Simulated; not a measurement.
# RuSeS: further runs on a relaxed guess

This session takes a relaxed cell of RuSeS and sets out to see whether it has a gap, which orbitals make up the states near it and how charge is shared, tighten the relaxation and test it by its phonons.

Program: an electronic-structure code. Level of theory: DFT PBE, scalar-relativistic, plane waves, PAW. These are calculated values, not measurements.

2 further runs of the same task are left out: 1 that didn't finish, 1 set aside as unsound or not needed.

## (1) The starting structure

The structure is trigonal, space group P3m1 (No. 156). Conventional cell: a = 3.555 Å, b = 3.555 Å, c = 30.126 Å, α = 90.00°, β = 90.00°, γ = 120.00°. Ru (site symmetry 3m) is surrounded by 3 S at 2.27 Å and 3 Se at 2.60 Å. Se (site symmetry 3m) has 3 Ru at 2.60 Å as nearest neighbours. Around S (site symmetry 3m) lie 3 Ru at 2.27 Å.

Coordinates:

```
Ru Se S
1.0
     3.55517    0.00000    0.00000
    -1.77758    3.07886    0.00000
     0.00000    0.00000   30.12584
Ru Se S
1 1 1
Direct
  0.00000 0.00000 0.29092
  0.66667 0.33333 0.34388
  0.33333 0.66667 0.25846
```

The cell was relaxed beforehand at this level, from a generated guess; it needn't be the stable form of this composition. At a tolerance of 0.05 Å it has layer group p3m1 (No. 69); it has 3.65 Å²/atom, an uncorrected energy of -0.17 eV/atom over the elements.

It is a sheet, periodic along a and b, with vacuum along c; volumes and pressures of the box carry no meaning, and space groups named for it are those of the box.

## (2) Bands, states and charges

Input file input.yaml:

```yaml
crystal:
  lattice:
    - [3.5551655269, 0.0, 0.0]
    - [-1.7775827635, 3.078863661, 0.0]
    - [0.0, 0.0, 30.1258444]
  atoms:
    - { symbol: Ru, position: [0.0, 0.0, 0.2909201129] }
    - { symbol: Se, position: [0.6666666667, 0.3333333333, 0.3438759928] }
    - { symbol: S, position: [0.3333333333, 0.6666666667, 0.2584568649] }
  periodic: [true, true, false]
basis:
  ecutwfc: 420
kpoints:
  mp_grid: { grid: [18, 18, 1] }
  band_path:
    path:
      - [0.0, 0.0, 0.0]
      - [0.5, 0.0, 0.0]
      - [0.33333333, 0.33333333, 0.0]
      - [0.0, 0.0, 0.0]
    npoints: 14
hamiltonian:
  xc: pbe
scf:
  occupations: { method: gaussian, width: 0.1 }
  n_extra_bands: 7
output:
  forces: true
  stress: true
  eigenvalues: true
  populations: true
  dos: { projected: true, de: 0.02, nscf_kmesh: { grid: [22, 22, 1] } }
  bader: true
```

Run with:

```
$ dft run input.yaml --threads 1 --pin off --max-ram 2560MiB --backend cpu --events-out ev --progress --plain --runs-dir out
```

The program printed:

```text
Warning: RAYON_NUM_THREADS=1 ignored (pool sized by the plan → 1); use --threads N
scf.n_extra_bands = 7 over 19 filled bands (N_el = 38.0): the run solves 26 bands
Engine: dft, x86_64-unknown-linux-gnu
Pseudopotentials: kind: paw
Pseudopotential: Ru, paw, valence charge 16, recommended cutoff 420 eV (normal), Ru.paw
Pseudopotential: Se, paw, valence charge 16, recommended cutoff 420 eV (normal), Se.paw
Pseudopotential: S, paw, valence charge 6, recommended cutoff 420 eV (normal), S.paw
Functional definition: PBE
  parameter kappa = 0.804
  parameter beta = 0.06672455060314922
  exchange = pbe_x(kappa = kappa, mu = beta*pi^2/3)
  correlation = pbe_c(beta = beta)
Crystal: 3 atoms, lattice volume = 329.754 Å³
Basis set: ecut = 420 eV, 6347 PW (Γ), exchange–correlation on 48×48×432 points (8 copies of the dense FFT grid, shifted against one another)
Bands: 26, of which v1, the nominal top of the filled ones, is band 19 counted from 1 (18 counted from 0)
Symmetry: 6 space group operations
Space group: P3m1 (ITA 156), of the structure as read, at distance tolerance 6.9e-5 Å
k-points: 37 of 324 (time reversal used)
Non-local potential: Ru, projectors of the file, l = 0: 3, l = 1: 2, l = 2: 2, l = 3: 1
Non-local potential: Se, projectors of the file, l = 0: 2, l = 1: 2, l = 2: 3, l = 3: 1
Non-local potential: S, projectors of the file, l = 0: 2, l = 1: 2, l = 2: 2
PAW form: soft (Blöchl's): semilocal exchange-correlation on the pseudo side does not see the compensation charge
PAW one-centre angular grid: Ru, 590 points (default); XC on 64 Gauss nodes
PAW one-centre angular grid: Se, 590 points (default); XC on 64 Gauss nodes
PAW one-centre angular grid: S, 110 points (default); XC on 64 Gauss nodes
Initial density: superposition of atomic densities (neutral atoms: chi_scale 0, normalization atom), corrected by the library's trained network
Initial wavefunctions: pseudopotential atomic-orbital guess
Functional: x = pbe(κ = 0.804, μ = 0.2195149727645171), c = pbe(β = 0.06672455060314922)
SCF iter   1: F=—  HF=-12250.343801 eV  |F-HF|=—  |Δ(HF+E_count)|=         —  Δρ=3.91e-3  dr2=1.05e-1  ethr=1.77e-3  ⟨swp⟩=13.5  Hψ=7566  notcnv=0  defer=3
preconditioner: auto → LDOS  [metal: Δε(μ)=0.032 eV  Ē_g=9.571 eV  σ=0.100 eV  W_gap=0.17  n_scr=18 (ndim 8)  ℏωp=9.1 eV  f_vac=0.790  D(μ)=3.32/eV (n_scr^D=12)  β→1.0]
SCF iter   2: F=—  HF=-12250.335344 eV  |F-HF|=—  |Δ(HF+E_count)|=   8.46e-3  Δρ=1.13e-3  dr2=6.88e-3  ethr=2.76e-4  ⟨swp⟩=3.0  Hψ=1899  notcnv=0  defer=72
SCF iter   3: F=—  HF=-12250.334787 eV  |F-HF|=—  |Δ(HF+E_count)|=   5.57e-4  Δρ=3.53e-4  dr2=2.12e-3  ethr=1.81e-5  ⟨swp⟩=3.2  Hψ=1863  notcnv=0  defer=72
SCF iter   4: F=—  HF=-12250.334582 eV  |F-HF|=—  |Δ(HF+E_count)|=   2.05e-4  Δρ=1.45e-4  dr2=4.69e-4  ethr=5.57e-6  ⟨swp⟩=2.7  Hψ=1366  notcnv=0  defer=72
SCF iter   5: F=—  HF=-12250.334565 eV  |F-HF|=—  |Δ(HF+E_count)|=   1.66e-5  Δρ=5.54e-5  dr2=4.28e-5  ethr=1.23e-6  ⟨swp⟩=2.1  Hψ=1253  notcnv=0  defer=72
SCF iter   6: F=—  HF=-12250.334686 eV  |F-HF|=—  |Δ(HF+E_count)|=   1.21e-4  Δρ=1.73e-5  dr2=2.23e-6  ethr=1.13e-7  ⟨swp⟩=3.1  Hψ=1819  notcnv=0  defer=72
SCF iter   7: F=—  HF=-12250.334687 eV  |F-HF|=—  |Δ(HF+E_count)|=   5.36e-7  Δρ=6.27e-6  dr2=1.09e-7  ethr=5.86e-9  ⟨swp⟩=3.0  Hψ=1736  notcnv=0  defer=72
SCF iter   8: F=-12250.334687 eV  HF=-12250.334687 eV  |F-HF|=7.83e-8  |Δ(HF+E_count)|=   2.22e-7  Δρ=1.83e-6  dr2=1.41e-8  ethr=2.63e-10  ⟨swp⟩=21.0  Hψ=6598  notcnv=0
SCF 1 converged in 8 iterations: F = -12250.334687 eV  dr2 = 1.41e-8
NSCF: frozen V_eff on 43 k-points
NSCF: frozen V_eff on 52 k-points
SCF converged after 8 iterations
Free energy (F): -12250.334687 eV
Harris-Foulkes:  -12250.334687 eV  (|F-HF|=7.83e-8)
Internal energy: -12250.318465 eV  (E = F + TS)
E sigma→0 (E₀):  -12250.326576 eV
Entropy (-TS):   -0.016222 eV (-5.407 meV/atom)
Fermi energy:    -5.209020 eV
--- Per-component energies (eV) ---
  E_band       = -1178.082037
  E_kinetic    = 739.140687
  E_local      = -79208.235868  (includes V_loc(G=0)·N_el)
  E_nonlocal   = -221.797974
  E_hartree    = 38972.704159
  E_xc         = -390.367288
  E_vxc        = -422.818563  (∫ρ·V_xc dr)
  E_paw        = -5973.621128  (= ΣΔE_a)
  E_vpaw       = -9.773773  (= ΣTr[D̂ρ^β])
  E_aug_tail   = -0.000778  (compensation charges beyond the density's cutoff)
  E_ewald      = 33831.859725
  E_smearing   = -0.016222  (= −TS)
  E_closure    = 0.000000  (closes the sum)
  Σ components = -12250.334687   (vs F -12250.334687, Δ=0.00e0)
--- Forces (eV/Å), atoms counted from 1 ---
  atom   1  Ru    -0.00000000    -0.00000000    -0.00117640
  atom   2  Se    -0.00000000    -0.00000000     0.00054142
  atom   3  S     -0.00000000    -0.00000000     0.00064181
  max |Σ_I F_I| component: 6.84e-6 eV/Å
--- 2D stress c σ (N/m, compression-positive) ---
       -0.006269      -0.000000       0.000000
       -0.000000      -0.006269       0.000000
        0.000000       0.000000       0.000000
  P = ½ c Tr σ = -0.0063 N/m
--- Band table (eV; the first three rows and the last of 37) ---
  k-point 0: bands = ["-77.9199", "-52.9441", "-52.9441", "-52.8888", "-52.8888", "-52.8675", "-47.9531", "-47.9531", "-47.9165", "-19.6436", "-17.9583", "-10.5115", "-10.4464", "-10.4464", "-7.0412", "-7.0412", "-6.9583", "-5.2555", "-5.2555", "-4.8975", "-1.7766 (-1.7766°)", "-1.7766 (-1.7766°)", "-0.7012 (-0.7022°)", "-0.3831 (-0.3875°)", "0.3654", "0.3949"]
  k-point 1: bands = ["-77.9198", "-52.9441", "-52.9440", "-52.8888", "-52.8888", "-52.8675", "-47.9548", "-47.9535", "-47.9162", "-19.6101", "-17.9551", "-10.5194", "-10.4331", "-10.4222", "-7.1211", "-7.0957", "-6.9063", "-5.5308", "-5.2148", "-4.6964", "-2.0059 (-2.0059°)", "-1.8360 (-1.8360°)", "-0.6278 (-0.6290°)", "-0.3278 (-0.3322°)", "0.4207", "0.5483"]
  k-point 2: bands = ["-77.9196", "-52.9440", "-52.9439", "-52.8889", "-52.8889", "-52.8674", "-47.9596", "-47.9547", "-47.9154", "-19.5121", "-17.9458", "-10.5803", "-10.3526", "-10.3445", "-7.3878", "-7.2301", "-6.7861", "-5.8734", "-5.1281", "-4.5055", "-2.4911", "-1.9848", "-0.4347 (-0.4363°)", "-0.1699 (-0.1741°)", "0.5768", "0.8037"]
  k-point 36: bands = ["-77.9167", "-52.9432", "-52.9429", "-52.8895", "-52.8891", "-52.8667", "-47.9938", "-47.9884", "-47.9063", "-18.3306", "-17.5856", "-10.5299", "-10.1508", "-10.0637", "-8.5978", "-8.2267", "-8.1225", "-6.3491", "-5.9027", "-5.0181", "-3.6918", "-2.4927", "1.8343", "2.4616", "3.2678", "3.3511"]
  ° read free of the cell's end (the report's vacuum.weakly_bound_levels)
--- Löwdin populations: 3 sites ---
  site symbol       q [e]
     0     Ru     15.7137
     1     Se     16.1320
     2      S      5.9707
  spilling = 0.004831 (of n_electrons = 38.000000)
--- Bader charges: 3 sites ---
  site symbol  charge [e]  shift [e]
     0     Ru      0.6024     0.0042
     1     Se     -0.2395     0.0007
     2      S     -0.3628     0.0035
  estimated error of the sums over rays = 4.2e-4 e
```

It took 4.2 min on 1 thread of Intel Xeon at 2.50GHz (Skylake/Cascade Lake), shared host; peak memory 0.73 GiB.

Site by site:

```
atom  Löwdin electrons  Bader charge (e)  Bader volume (Å³)
 Ru1             15.71             +0.60               15.1
 Se2             16.13             -0.24               29.3
  S3              5.97             -0.36               23.4
```

The Löwdin counts miss 0.18 of the 38 electrons, which the atomic orbitals do not span, so they are no charges.

bands.tsv at the labelled points (eV, zero at the Fermi level; the bands nearest the Fermi level):

| point | band 16 | band 17 | band 18 | band 19 | band 20 | band 21 | band 22 | band 23 |
| --- | --- | --- | --- | --- | --- | --- | --- | --- |
| Γ | -1.83 | -1.75 | -0.05 | -0.05 | 0.31 | 3.43 | 3.43 | 4.51 |
| M | -2.46 | -1.99 | -0.91 | -0.91 | -0.54 | 2.55 | 2.85 | 5.74 |
| K | -3.02 | -2.91 | -1.14 | -0.69 | 0.19 | 1.52 | 2.72 | 7.04 |
| Γ | -1.83 | -1.75 | -0.05 | -0.05 | 0.31 | 3.43 | 3.43 | 4.51 |

Counts of states by energy window (eV from the Fermi level), total and by projection:

```
from  to  total  Ru 4d  Se 4p  S 3p
  -6  -5   2.47   0.89   0.30  1.12
  -5  -4   3.35   1.14   0.66  1.37
  -4  -3   1.69   0.61   0.60  0.39
  -3  -2   3.18   1.26   1.24  0.54
  -2  -1   2.06   1.11   0.69  0.17
  -1   0   3.08   1.84   0.67  0.47
   0   1   1.99   0.89   0.59  0.47
   1   2   0.48   0.23   0.09  0.11
   2   3   3.29   1.39   0.78  0.83
   3   4   0.23   0.09   0.05  0.08
   4   5   0.26   0.00   0.00  0.00
```

The solved bands begin to run out at 5.6 eV, so nothing above is shown.

Below -6 eV lie 22 or so more states.

## (3) Variant: symmetry.detect false, occupations.method tetrahedron_uncorrected, dr2_threshold 1.0e-06, width left out

Input file input.yaml:

```yaml
crystal:
  lattice:
    - [3.5551655269, 0.0, 0.0]
    - [-1.7775827635, 3.078863661, 0.0]
    - [0.0, 0.0, 30.1258444]
  atoms:
    - { symbol: Ru, position: [0.0, 0.0, 0.2909201129] }
    - { symbol: Se, position: [0.6666666667, 0.3333333333, 0.3438759928] }
    - { symbol: S, position: [0.3333333333, 0.6666666667, 0.2584568649] }
  periodic: [true, true, false]
  symmetry: { detect: false }
basis:
  ecutwfc: 420
kpoints:
  mp_grid: { grid: [18, 18, 1] }
hamiltonian:
  xc: pbe
scf:
  occupations: { method: tetrahedron_uncorrected }
  convergence: { dr2_threshold: 1.0e-06 }
output:
  forces: true
  eigenvalues: true
  stress: true
```

Run with:

```
$ dft run input.yaml --threads 1 --pin off --max-ram 2560MiB --backend cpu --events-out ev --progress --plain --runs-dir out
```

The program printed, cut to the lines that bear on the results:

```text
Warning: scf.convergence.dr2_threshold = 1e-6 eV is looser than this run's default, which is 1e-7 eV or tighter. The error in the forces grows as the threshold's square root, so leave the key out unless less accurate forces are enough
Warning: output.stress: scf.convergence.dr2_threshold = 1e-6 eV is looser than the 3e-10 eV advised for a printed stress (1e-10 eV for each atom of the cell: 3). What an SCF threshold leaves in a stress goes as its square root, and in the free energy as the threshold itself, and one [...]
Warning: RAYON_NUM_THREADS=1 ignored (pool sized by the plan → 1); use --threads N
[...]
[... 5 set-up lines as earlier in the session ...]
[...]
Crystal: 3 atoms, lattice volume = 329.754 Å³
Basis set: ecut = 420 eV, 6347 PW (Γ), exchange–correlation on 48×48×432 points (8 copies of the dense FFT grid, shifted against one another)
Bands: 23, of which v1, the nominal top of the filled ones, is band 19 counted from 1 (18 counted from 0)
Symmetry: 1 space group operations
k-points: 164 of 324 (time reversal used)
[...]
SCF iter   1: F=—  HF=-12250.328755 eV  |F-HF|=—  |Δ(HF+E_count)|=         —  Δρ=3.87e-3  dr2=1.03e-1  ethr=1.77e-3  ⟨swp⟩=15.7  Hψ=30631  notcnv=0
[...]
SCF iter  10: F=-12250.319399 eV  HF=-12250.319399 eV  |F-HF|=1.16e-8  |Δ(HF+E_count)|=   2.08e-7  Δρ=1.72e-6  dr2=1.09e-8  ethr=5.34e-10  ⟨swp⟩=2.9  Hψ=14760  notcnv=0
[...]
SCF converged after 10 iterations
an eigenvalue changed by more than its tolerance at an iteration that met the thresholds in force, so the SCF went on 1 time: the last check found none over its tolerance
Free energy (F): -12250.319399 eV
[...]
E sigma→0 (E₀):  -12250.319399 eV
Fermi energy:    -5.200977 eV
[...]
--- Forces (eV/Å), atoms counted from 1 ---
  atom   1  Ru    -0.00000023     0.00000046    -0.01448953
  atom   2  Se     0.00000003     0.00000006     0.00627368
  atom   3  S     -0.00000001    -0.00000003     0.00822537
[...]
--- 2D stress c σ (N/m, compression-positive) ---
       -0.015473       0.000000       0.000000
        0.000000      -0.015472       0.000000
        0.000000       0.000000       0.000000
  P = ½ c Tr σ = -0.0155 N/m
--- Band table (eV; the first three rows and the last of 164) ---
[... band rows left out ...]
[...]
  ° read free of the cell's end (the report's vacuum.weakly_bound_levels)
```

Wall time 5.1 min (1 thread of Intel Xeon at 2.50GHz (Skylake/Cascade Lake), shared host); peak memory 1.2 GiB.

```
    run     ending        energy change  gap (eV)  force (eV/Å)  cycles     time
 step 2  converged                    0      0.00          0.00       8  4.2 min
variant  converged  +2.4 meV/atom (σ→0)      0.00          0.01      10  5.1 min
```

Changing the use of symmetry, smearing and convergence setting moves the energy by +2.4 meV/atom (σ→0 values).

## (4) A stricter relaxation, on the response runs' mesh and smearing

Input file input.yaml:

```yaml
crystal:
  lattice:
    - [3.5551655269, 0.0, 0.0]
    - [-1.7775827635, 3.078863661, 0.0]
    - [0.0, 0.0, 30.1258444]
  atoms:
    - { symbol: Ru, position: [0.0, 0.0, 0.2909201129] }
    - { symbol: Se, position: [0.6666666667, 0.3333333333, 0.3438759928] }
    - { symbol: S, position: [0.3333333333, 0.6666666667, 0.2584568649] }
  periodic: [true, true, false]
basis:
  ecutwfc: 420
kpoints:
  mp_grid: { grid: [18, 18, 1] }
hamiltonian:
  xc: pbe
scf:
  occupations: { method: fermi_dirac, width: 0.15 }
output:
  forces: true
  stress: true
  eigenvalues: true
  write_density: true
  write_potential: true
  elf: true
  volumetric_format: npy
relax:
  adjacent_minimum: "off"
  f_tol: 0.001
  max_steps: 60
  cell: { stress_2d_tol: 0.005 }
```

Run with:

```
$ dft run input.yaml --threads 1 --pin off --max-ram 2560MiB --backend cpu --events-out ev --progress --plain --runs-dir out
```

The program printed, cut to the lines that bear on the results:

```text
Warning: RAYON_NUM_THREADS=1 ignored (pool sized by the plan → 1); use --threads N
band count auto-derived: 24 (N_el = 38.0; filled up to band 19; 23 by the electrons, moments and atoms)
[...]
[... 5 set-up lines as earlier in the session ...]
[...]
Crystal: 3 atoms, lattice volume = 329.754 Å³
Basis set: ecut = 420 eV, 6347 PW (Γ), exchange–correlation on 48×48×432 points (8 copies of the dense FFT grid, shifted against one another)
Bands: 24, of which v1, the nominal top of the filled ones, is band 19 counted from 1 (18 counted from 0)
[... 1 set-up line as earlier in the session ...]
[...]
        0.001331       0.000000       0.000000
        0.000000       0.001331       0.000000
        0.000000       0.000000       0.000000
  P = ½ c Tr σ = 0.0013 N/m
--- Band table (eV; the first three rows and the last of 37) ---
[... band rows left out ...]
[...]
  ° read free of the cell's end (the report's vacuum.weakly_bound_levels)
--- Relaxed structure (5 steps of the walk, 5 accepted, 1 SCFs on fresh bases) ---
  F+E_penalty+E_count = -12250.43491332 eV   max|allowed force component| = 1.771e-4 eV/Å   (the final SCF, on the basis selected at the relaxed cell)
  cell:  # Å, volume = 327.0814 Å³
    - [3.540731356115883, 2.8750305147986475e-11, -5.655774556362657e-128]
    - [-1.77036567808284, 3.0663633023581056, -9.334382660846498e-129]
    - [-4.792603409177922e-127, -3.6803548504496495e-127, 30.1258444]
  atoms:
    - { symbol: Ru, position: [-3.7157822653087905e-34, -6.498589870543365e-34, 0.2913542678569384] }
    - { symbol: Se, position: [0.6666666666666667, 0.33333333333333337, 0.34435848950557646] }
    - { symbol: S, position: [0.3333333333333333, 0.6666666666666667, 0.25754021323748527] }
```

It took 6.2 min on 1 thread of Intel Xeon at 2.50GHz (Skylake/Cascade Lake), shared host; peak memory 0.67 GiB.

Step by step:

```
step  energy from step 1 (eV/cell)  largest force component (eV/Å)  area (Å²)
   1                        0.0000                          0.1336     10.946
   2                       -0.0014                          0.0930     10.918
   3                       -0.0023                          0.0335     10.867
   4                       -0.0024                          0.0039     10.855
   5                       -0.0024                          0.0001     10.857
   6                       -0.0023                          0.0002     10.857
```

Step 1 is the start. The plane-wave basis is chosen anew at step 6, where the geometry repeats and the energy can jump.

```
                                               before          after
                                 a (Å)          3.555          3.541
                                 b (Å)          3.555          3.541
                                 γ (°)          120.0          120.0
                        area (Å²/atom)           3.65           3.62
thickness between outermost nuclei (Å)           2.57           2.62
                 shortest distance (Å)          2.274          2.284
                           layer group  p3m1 (No. 69)  p3m1 (No. 69)
```

Density in a lattice plane of the grid's cell (edges 3.54 and 30.13 Å, at 0.333 of the third edge), which holds Se.

Ten even steps from ' ' (0.00 e/Å³) to '@' (33.37 e/Å³):
```
            
            
            
            
            
            
            
            
            
            
            
            
        @@  
            
            
            
            
            
            
            
```
Columns run along the first of these edges and rows up along the second, over one cell in 6 and 20 even steps from the bottom left corner. Atoms in the plane (fractional): Se at (0.67, 0.34).

ELF in the same plane.

Ten even steps from ' ' (0.00) to '@' (0.78):
```
            
            
            
            
            
            
            
            
            
            
            
::  ::%%@@%%
%%..%%@@::@@
::--::--++--
##@@##..  ..
  ..        
            
            
            
            
```
Columns run along the first of these edges and rows up along the second, over one cell in 6 and 20 even steps from the bottom left corner. Atoms in the plane (fractional): Se at (0.67, 0.34).

Both are smooth fields of the valence electrons: close to the nuclei they are not physical.

Outside the cores ELF peaks at 0.92 beside S, off the lines to its neighbours, 1.0 Å from S; 0.89 beside Se, off the lines to its neighbours, 1.0 Å from Se; 0.86 in the shell around S, 0.7 Å from S.

[end of part 1 of 2]
